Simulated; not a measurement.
# ClGeH6NSi: rigid torsion scan from a Python script

Aim: a rigid torsion scan, for ClGeH6NSi, run from a script. SMILES: [NH2][GeH2][SiH2]Cl.

Program: an electronic-structure code, driven from Python. Level of theory: CAM-B3LYP/def2-SVP. These are calculated values, not measurements.

### Step 1. The system

Bond lengths: N1–Ge2 1.806 Å, Ge2–Si3 2.296 Å, Si3–Cl4 2.020 Å, N1–H5 1.028 Å, N1–H6 1.111 Å, Ge2–H7 1.574 Å, Ge2–H8 1.558 Å, Si3–H9 1.524 Å, Si3–H10 1.498 Å. Angles (14 of 15 angles, heavy atoms first): N1–Ge2–Si3 107.6°, Ge2–Si3–Cl4 111.3°, N1–Ge2–H7 110.8°, N1–Ge2–H8 111.4°, Si3–Ge2–H7 109.6°, Si3–Ge2–H8 109.7°, Ge2–N1–H5 110.4°, Ge2–N1–H6 107.7°, Ge2–Si3–H9 109.5°, Ge2–Si3–H10 109.6°, Cl4–Si3–H9 111.5°, Cl4–Si3–H10 108.3°, H7–Ge2–H8 107.8°, H5–N1–H6 102.7°.

No structure file is read: the coordinates are typed or built in the script.

### Step 2. The code

File clgeh6nsi_torsion.py:

```python
'''Energy of ClGeH6NSi as one group turns about a bond.'''

import dft as az
from ase import Atoms

BASIS_SET = 'def2-SVP'
XC = 'CAM-B3LYP'
FORCE_TOL = 0.02

atoms = Atoms(['N', 'Ge', 'Si', 'Cl', 'H', 'H', 'H', 'H', 'H', 'H'], positions=[
    (-1.4838, 1.0205, -0.2436),
    (0.2356, 0.5827, -0.5816),
    (0.7106, -1.3305, 0.5957),
    (-0.4683, -2.8632, 0.0128),
    (-1.6029, 1.2619, 0.7487),
    (-1.695, 1.9839, -0.7561),
    (1.2045, 1.7365, -0.127),
    (0.4708, 0.3349, -2.1017),
    (0.5735, -1.0568, 2.0888),
    (2.1381, -1.721, 0.3669),
])

# relax first, so that the scan starts from a minimum
first = (
    az.Crystal.molecule_from_ase(atoms).calculation()
    .basis(gaussian=BASIS_SET)  # the orbital basis, by name
    .functional(XC)
    .relax(force_tolerance=FORCE_TOL, max_steps=80)  # relax until the tolerances are met
)
atoms.positions = first.run().report['positions_ang']

start = atoms.get_dihedral(0, 1, 2, 3)
energies = {}
for turn in range(0, 360, 30):
    turned = atoms.copy()
    turned.set_dihedral(0, 1, 2, 3, start + turn, indices=[2, 3, 8, 9])
    setup = az.Crystal.molecule_from_ase(turned).calculation().basis(gaussian=BASIS_SET).functional(XC)
    energies[round((start + turn) % 360)] = setup.run().report['free_energy_ev']
floor = min(energies.values())
print('dihedral N0-Ge1-Si2-Cl3 (deg)   E - E(min) (kcal/mol)')
for angle, e in sorted(energies.items()):
    print(f'{angle:8d} {23.060548 * (e - floor):14.3f}  ' + '#' * int(30 * (e - floor) / max(max(energies.values()) - floor, 1e-9)))
```

### Step 3. The calls as engine input

The package turns the script's settings into the engine's input (first run):

```yaml
crystal:
  periodic: [false, false, false]
  atoms:
    - { symbol: "N", position_ang: [-1.4838, 1.0205, -0.2436] }
    - { symbol: Ge, position_ang: [0.2356, 0.5827, -0.5816] }
    - { symbol: Si, position_ang: [0.7106, -1.3305, 0.5957] }
    - { symbol: Cl, position_ang: [-0.4683, -2.8632, 0.0128] }
    - { symbol: H, position_ang: [-1.6029, 1.2619, 0.7487] }
    - { symbol: H, position_ang: [-1.695, 1.9839, -0.7561] }
    - { symbol: H, position_ang: [1.2045, 1.7365, -0.127] }
    - { symbol: H, position_ang: [0.4708, 0.3349, -2.1017] }
    - { symbol: H, position_ang: [0.5735, -1.0568, 2.0888] }
    - { symbol: H, position_ang: [2.1381, -1.721, 0.3669] }
basis:
  gaussian:
    orbitals: def2-SVP
hamiltonian:
  xc: cam_b3lyp
relax:
  f_tol: 0.02
  max_steps: 80
```

### Step 4. Launch

On the command line:

```console
python clgeh6nsi_torsion.py
```

Log:

```text
dihedral N0-Ge1-Si2-Cl3 (deg)   E - E(min) (kcal/mol)
       6          1.314  ##########################
      36          1.056  #####################
      66          0.600  ############
      96          1.112  ######################
     126          1.492  ##############################
     156          0.793  ###############
     186          0.243  ####
     216          0.736  ##############
     246          1.092  #####################
     276          0.485  #########
     306          0.000
     336          0.602  ############
```

It took 2.1 min on 1 thread of Arm Neoverse V2, shared host; peak memory 0.41 GiB.

A comment line of the script is reworded here; the code is as run.

### Step 5. The relaxation of run 0, step by step

The steps of the relaxation:

| step | energy from step 1 (eV) | largest force component (eV/Å) |
| --- | --- | --- |
| 1 | 0.0000 | 3.2679 |
| 2 | -0.2890 | 1.1366 |
| 3 | -0.3212 | 0.1909 |
| 4 | -0.3308 | 0.1618 |
| 5 | -0.3345 | 0.1754 |
| 6 | -0.3365 | 0.0301 |
| 7 | -0.3368 | 0.0382 |
| 8 | -0.3369 | 0.0182 |

Step 1 is the start.

Before: Bond lengths: N1–Ge2 1.806 Å, Ge2–Si3 2.296 Å, Si3–Cl4 2.020 Å, N1–H5 1.028 Å, N1–H6 1.111 Å, Ge2–H7 1.574 Å, Ge2–H8 1.558 Å, Si3–H9 1.524 Å, Si3–H10 1.498 Å. Angles (14 of 15 angles, heavy atoms first): N1–Ge2–Si3 107.6°, Ge2–Si3–Cl4 111.3°, N1–Ge2–H7 110.8°, N1–Ge2–H8 111.4°, Si3–Ge2–H7 109.6°, Si3–Ge2–H8 109.7°, Ge2–N1–H5 110.4°, Ge2–N1–H6 107.7°, Ge2–Si3–H9 109.5°, Ge2–Si3–H10 109.6°, Cl4–Si3–H9 111.5°, Cl4–Si3–H10 108.3°, H7–Ge2–H8 107.8°, H5–N1–H6 102.7°.

After: Bond lengths: N1–Ge2 1.836 Å, Ge2–Si3 2.382 Å, Si3–Cl4 2.077 Å, N1–H5 1.016 Å, N1–H6 1.017 Å, Ge2–H7 1.551 Å, Ge2–H8 1.536 Å, Si3–H9 1.488 Å, Si3–H10 1.487 Å. Angles (14 of 15 angles, heavy atoms first): N1–Ge2–Si3 107.9°, Ge2–Si3–Cl4 109.6°, N1–Ge2–H7 114.4°, N1–Ge2–H8 106.5°, Si3–Ge2–H7 109.2°, Si3–Ge2–H8 110.7°, Ge2–N1–H5 116.0°, Ge2–N1–H6 115.2°, Ge2–Si3–H9 111.3°, Ge2–Si3–H10 110.9°, Cl4–Si3–H9 108.2°, Cl4–Si3–H10 108.2°, H7–Ge2–H8 108.1°, H5–N1–H6 109.0°.

Run 0 is this relaxation; the runs after it count from 1.

### Step 6. The engine's runs

One row for each of the 12 runs:

```
run  turn (°)  energy from run 9 (eV)  SCF cycles  CPU time (s)
  1         0                  0.0260          17           5.2
  2        30                  0.0482          16           5.2
  3        60                  0.0647          16           5.1
  4        90                  0.0344          16           5.1
  5       120                  0.0105          16           5.1
  6       150                  0.0319          16           5.2
  7       180                  0.0473          16           5.1
  8       210                  0.0210          16           5.3
  9       240                  0.0000          16           5.2
 10       270                  0.0261          16           5.3
 11       300                  0.0570          17           5.2
 12       330                  0.0458          17           5.3
```

### Step 7. Outcome

| quantity | value |
| --- | --- |
| runs compared | 12 |
| range of energy | 0.065 eV |
| lowest point, turn (°) | 240 |

**Reading.** The lowest point lies at a turn of 240°, the highest 0.065 eV (6.2 kJ/mol) above it at 60°. The grid can miss the true lowest and highest points, and the rest of the molecule is held rigid. Run 0: After 7 moves the largest shift is 0.185 Å, of atom 7 (H). The scan is rigid and the energies are electronic, in a modest basis. With rigid groups the curve can differ much from the relaxed path, the start wasn't checked as a minimum of this torsion, and equivalent turns needn't return to the same energy.
